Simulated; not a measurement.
# Na3In: the cost of one run

Method: DFT PBE, scalar-relativistic, plane waves, PAW.

### Step 1. The system as given

It takes space group Fm-3m (No. 225, cubic). Conventional cell: a = 7.781 Å, b = 7.781 Å, c = 7.781 Å, α = 90.00°, β = 90.00°, γ = 90.00°. Na (site symmetry -43m) has 4 Na at 3.37 Å and 4 In at 3.37 Å as nearest neighbours. Around Na (site symmetry m-3m) lie 8 Na at 3.37 Å. Around In (site symmetry m-3m) lie 8 Na at 3.37 Å.

Coordinates:

```xyz
4
Lattice="0.0000 3.8905 3.8905 3.8905 0.0000 3.8905 3.8905 3.8905 0.0000" Properties=species:S:1:pos:R:3 pbc="T T T"
Na    1.9452    1.9452    1.9452
Na    5.8357    5.8357    5.8357
Na    3.8905    3.8905    3.8905
In    0.0000    0.0000    0.0000
```

The structure comes from the Materials Project (structure only).

### Step 2. A distortion of lower symmetry

Against the listed cell: strain xx, yy, zz, yz, xz, xy = +4.4, +4.4, +4.4, +2.0, +2.0, -2.0 %; atoms moved by 0.15 Å root mean square, at most 0.21 Å.

Contents of input.yaml:

```yaml
crystal:
  lattice:
    - [0.0, 4.139253853, 4.139253853]
    - [4.139253853, 0.0, 4.139253853]
    - [3.983635493, 3.983635493, 0.15561836]
  atoms:
    - { symbol: Na, position: [0.2657403647, 0.2657403647, 0.2027789059] }
    - { symbol: Na, position: [0.7342596353, 0.7342596353, 0.7972210941] }
    - { symbol: Na, position: [0.5, 0.5, 0.5] }
    - { symbol: In, position: [0.0, 0.0, 0.0] }
basis:
  ecutwfc: 420
kpoints:
  mp_grid: { grid: [9, 9, 8] }
hamiltonian:
  xc: pbe
scf:
  occupations: { method: gaussian, width: 0.1 }
output:
  forces: true
  stress: true
  eigenvalues: true
```

The run is started by

```
$ dft run input.yaml --threads 1 --pin off --max-ram 1331MiB --backend cpu --events-out ev --progress --plain --runs-dir out
```

What time and memory should one allow on 1 thread of an x86-64 CPU, shared host?

About 15 s, with a peak of 0.8 GiB.
